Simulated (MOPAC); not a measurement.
**CH4AlFOS (SMILES C[O][Al]([F])[SH]) at PM3**

What is the adiabatic ionisation energy of CH4AlFOS at PM3? 

The calculation is run with MOPAC 23.2.5.

3 further runs of the same task are left out: 1 that didn't finish, 2 set aside as unsound or not needed.

### Step 1. The system as given

CH4AlFOS has 9 atoms, charge 0, and is taken as a singlet. SMILES: `C[O][Al]([F])[SH]`. All atoms were displaced at random from a relaxed shape. The run starts from this shape.

Bond lengths: C1–O2 1.387 Å, O2–Al3 1.683 Å, Al3–F4 1.620 Å, Al3–S5 2.186 Å, C1–H6 1.109 Å, C1–H7 1.108 Å, C1–H8 1.106 Å, S5–H9 1.331 Å. Some angles: C1–O2–Al3 139.6°, O2–Al3–F4 119.3°, O2–Al3–S5 122.8°, F4–Al3–S5 117.9°, O2–C1–H6 113.1°, O2–C1–H7 110.5°, O2–C1–H8 110.4°, Al3–S5–H9 92.2°, H6–C1–H7 106.3°, H6–C1–H8 107.3°.

### Step 2. A geometry optimisation at PM3

The input, run.mop:

```
ef precise singlet cycles=300 disp bonds gnorm=0.01 pm3 aux(precision=9) threads=1
CH4AlFOS
C[O][Al]([F])[SH]
C     -0.385964    -1.418431     0.121049
O      0.368970    -0.543950    -0.647084
Al     0.759757     1.091944    -0.717686
F      1.760650     1.618090    -1.877226
S      0.011732     2.550225     0.729151
H     -0.880861    -0.924539     0.981611
H      0.256766    -2.214433     0.547416
H     -1.180899    -1.882450    -0.492458
H     -0.688961     1.622444     1.377544
```

Command:

```bash
$ mopac run.mop
```

run.out:

```text
MOPAC v23.2.5
PM3 CALCULATION RESULTS
[...]
 *  GNORM      - EXIT WHEN GRADIENT NORM DROPS BELOW 0.010
[...]
           Empirical Formula: C H4 O Al F S  =     9 atoms
      MOLECULAR POINT GROUP   :   Cs
[...]
 CYCLE:     1 TIME:   0.000 TIME LEFT:  2.00D  GRAD.:    78.434 HEAT: -161.6021
[...]
 CYCLE:    53 TIME:   0.000 TIME LEFT:  2.00D  GRAD.:     0.010 HEAT: -173.3588
[...]
     SCF FIELD WAS ACHIEVED
[...]
                              SUM =       -173.35884 KCAL/MOL = FINAL HEAT OF FORMATION
          TOTAL ENERGY            =      -1154.39481 EV
          ELECTRONIC ENERGY       =      -2977.92612 EV
          CORE-CORE REPULSION     =       1823.53131 EV
          COSMO AREA              =        132.57 SQUARE ANGSTROMS
          COSMO VOLUME            =        123.41 CUBIC ANGSTROMS
          GRADIENT NORM           =          0.00968          =       0.00323 PER ATOM
          IONIZATION POTENTIAL    =          9.801035 EV
          HOMO LUMO ENERGIES (EV) =         -9.801 -2.294
          NO. OF FILLED LEVELS    =         15
          MOLECULAR WEIGHT        =        110.0819         POINT GROUP:  Cs
[...]
                             CARTESIAN COORDINATES
   1    C       -0.366091240    -1.143648872     0.171898528
   2    O        0.469454900    -0.685827624    -0.823191033
   3   Al        0.784277643     1.006189492    -0.759025064
   4    F        1.783585534     1.579044454    -1.943656000
   5    S       -0.108186933     2.424084964     0.857590446
   6    H       -0.695175940    -0.332980691     0.851352406
   7    H        0.160574793    -1.909306455     0.756888092
   8    H       -1.249603453    -1.606200713    -0.287750755
   9    H       -0.728819403     1.390843378     1.397647044
           Empirical Formula: C H4 O Al F S  =     9 atoms
      MOLECULAR POINT GROUP   :   Cs
[...]
              NET ATOMIC CHARGES AND DIPOLE CONTRIBUTIONS
  ATOM NO.   TYPE          CHARGE      No. of ELECS.   s-Pop       p-Pop
    1          C           0.087850        3.9122     1.12192     2.79023
    2          O          -0.426873        6.4269     1.80356     4.62332
    3         Al           0.792262        2.2077     0.56518     1.64256
    4          F          -0.265298        7.2653     1.59747     5.66783
    5          S          -0.248511        6.2485     1.91569     4.33282
    6          H          -0.007833        1.0078     1.00783
    7          H           0.028975        0.9710     0.97102
    8          H           0.028952        0.9710     0.97105
    9          H           0.010477        0.9895     0.98952
 DIPOLE           X         Y         Z       TOTAL
 POINT-CHG.    -0.438    -0.560     0.429     0.830
 HYBRID        -0.680    -1.491     0.487     1.710
 SUM           -1.118    -2.051     0.916     2.509
[...]
 * JOB ENDED NORMALLY *
[...]
```

It took 0.12 s on 1 thread of Arm Neoverse V1, shared host.

Step by step:

```
step  energy from the first frame kept (eV)  largest force (eV/Å)
   0                                 0.0000                2.1818
   3                                -0.1555                1.8155
   6                                -0.3077                1.2333
   9                                -0.4424                0.6489
  12                                -0.4678                0.1740
  15                                -0.4769                0.1011
  18                                -0.4853                0.1094
  21                                -0.4939                0.1114
  24                                -0.5057                0.0655
  27                                -0.5073                0.0422
  30                                -0.5084                0.0291
  33                                -0.5089                0.0312
  36                                -0.5093                0.0112
  39                                -0.5094                0.0106
  42                                -0.5097                0.0191
  45                                -0.5098                0.0078
  48                                -0.5098                0.0006
  51                                -0.5098                0.0002
  52                                -0.5098                0.0003
```

After the run. Bond lengths: C1–O2 1.378 Å, O2–Al3 1.722 Å, Al3–F4 1.652 Å, Al3–S5 2.328 Å, C1–H6 1.108 Å, C1–H7 1.098 Å, C1–H8 1.098 Å, S5–H9 1.321 Å. Some angles: C1–O2–Al3 114.2°, O2–Al3–F4 115.1°, O2–Al3–S5 123.7°, F4–Al3–S5 121.2°, O2–C1–H6 112.3°, O2–C1–H7 109.0°, O2–C1–H8 109.0°, Al3–S5–H9 89.3°, H6–C1–H7 109.0°, H6–C1–H8 109.0°.

### Step 3. The doublet cation: a geometry optimisation at PM3

The input, mol.mop:

```
PM3 GNORM=0.05 CYCLES=300 UHF DOUBLET CHARGE=1 DISP THREADS=1 AUX(PRECISION=6)
CH4AlFOS

C     -0.366091 +1    -1.143649 +1     0.171899 +1
O      0.469455 +1    -0.685828 +1    -0.823191 +1
Al     0.784278 +1     1.006189 +1    -0.759025 +1
F      1.783586 +1     1.579044 +1    -1.943656 +1
S     -0.108187 +1     2.424085 +1     0.857590 +1
H     -0.695176 +1    -0.332981 +1     0.851352 +1
H      0.160575 +1    -1.909306 +1     0.756888 +1
H     -1.249603 +1    -1.606201 +1    -0.287751 +1
H     -0.728819 +1     1.390843 +1     1.397647 +1
```

Command:

```bash
$ mopac mol.mop
```

mol.out, shortened:

```text
MOPAC v23.2.5
PM3 CALCULATION RESULTS
[...]
 *  GNORM      - EXIT WHEN GRADIENT NORM DROPS BELOW 0.050
[...]
           Empirical Formula: C H4 O Al F S  =     9 atoms
      MOLECULAR POINT GROUP   :   Cs
[...]
 CYCLE:     1 TIME:   0.008 TIME LEFT:  2.00D  GRAD.:    77.686 HEAT:  39.61863
[...]
 CYCLE:    33 TIME:   0.000 TIME LEFT:  2.00D  GRAD.:     0.047 HEAT:  35.67141
[...]
     SCF FIELD WAS ACHIEVED
[...]
                              SUM =         35.67141 KCAL/MOL = FINAL HEAT OF FORMATION
          TOTAL ENERGY            =      -1145.33040 EV
          ELECTRONIC ENERGY       =      -2956.04566 EV
          CORE-CORE REPULSION     =       1810.71526 EV
          COSMO AREA              =        134.14 SQUARE ANGSTROMS
          COSMO VOLUME            =        124.98 CUBIC ANGSTROMS
          GRADIENT NORM           =          0.04682          =       0.01561 PER ATOM
          IONIZATION POTENTIAL    =         15.497225 EV
          ALPHA SOMO LUMO (EV)    =        -15.736 -6.733
          BETA  SOMO LUMO (EV)    =        -15.497 -8.572
          NO. OF ALPHA ELECTRONS  =         15
          NO. OF BETA  ELECTRONS  =         14
          MOLECULAR WEIGHT        =        110.0819         POINT GROUP:  Cs
[...]
                             CARTESIAN COORDINATES
[...]
              NET ATOMIC CHARGES AND DIPOLE CONTRIBUTIONS
  ATOM NO.   TYPE          CHARGE      No. of ELECS.   s-Pop       p-Pop
    1          C           0.097630        3.9024     1.12451     2.77786
    2          O          -0.370790        6.3708     1.79351     4.57728
    3         Al           0.970303        2.0297     0.57390     1.45579
    4          F          -0.215335        7.2153     1.59112     5.62422
    5          S           0.398022        5.6020     1.90419     3.69779
    6          H          -0.041489        1.0415     1.04149
    7          H           0.068258        0.9317     0.93174
    8          H           0.068125        0.9319     0.93188
    9          H           0.025277        0.9747     0.97472
 DIPOLE           X         Y         Z       TOTAL
 POINT-CHG.    -1.857     2.503     3.237     4.493
 HYBRID        -0.808    -1.353     0.709     1.728
 SUM           -2.664     1.151     3.946     4.898
[...]
                    (S**2)  =    0.827450
[...]
 * JOB ENDED NORMALLY *
[...]
```

Wall time 0.1 s (1 thread of Arm Neoverse V1, shared host).

The path in brief:

```
step  energy from the first frame kept (eV)  largest force (eV/Å)
   0                                 0.0000                2.7115
   2                                -0.1476                1.2427
   4                                -0.1636                0.4217
   6                                -0.1666                0.2522
   8                                -0.1690                0.1620
  10                                -0.1703                0.0658
  12                                -0.1709                0.0410
  14                                -0.1711                0.0111
  16                                -0.1711                0.0071
  18                                -0.1711                0.0064
  20                                -0.1711                0.0027
  22                                -0.1711                0.0032
  24                                -0.1712                0.0027
  26                                -0.1712                0.0027
  28                                -0.1712                0.0019
  30                                -0.1712                0.0045
  32                                -0.1712                0.0012
```

After the run. Bond lengths: C1–O2 1.378 Å, O2–Al3 1.691 Å, Al3–F4 1.632 Å, Al3–S5 2.475 Å, C1–H6 1.107 Å, C1–H7 1.098 Å, C1–H8 1.098 Å, S5–H9 1.313 Å. Some angles: C1–O2–Al3 117.6°, O2–Al3–F4 123.3°, O2–Al3–S5 119.4°, F4–Al3–S5 117.2°, O2–C1–H6 110.5°, O2–C1–H7 109.0°, O2–C1–H8 109.0°, Al3–S5–H9 89.9°, H6–C1–H7 109.8°, H6–C1–H8 109.8°.

### Step 4. Outcome

Level: PM3.

| quantity | value |
| --- | --- |
| run 1, PM3: total energy at the end | -42.42323 Eh |
| run 1, PM3: dipole moment | 2.51 D |
| run 1, PM3: HOMO energy | -9.80 eV |
| run 1, PM3: LUMO energy | -2.29 eV |
| run 1, PM3: HOMO–LUMO gap | 7.51 eV |
| run 1, PM3: heat of formation | -173.4 kcal/mol |
| doublet cation: total energy at the end | -42.09012 Eh |
| doublet cation: HOMO energy (over α and β) | -15.50 eV |
| doublet cation: LUMO energy (over α and β) | -8.57 eV |
| doublet cation: heat of formation | 35.7 kcal/mol |
| doublet cation: ⟨S²⟩ | 0.827 |
| adiabatic ionisation energy (to the doublet cation, no zero-point term) | 9.064 eV |

The adiabatic ionisation energy (to the doublet cation, no zero-point term) is 9.06 eV (209 kcal/mol). The optimisation (run 1, PM3) took 52 steps and changed the energy by -0.510 eV. The optimisation (doublet cation) took 32 steps and changed the energy by -0.171 eV.
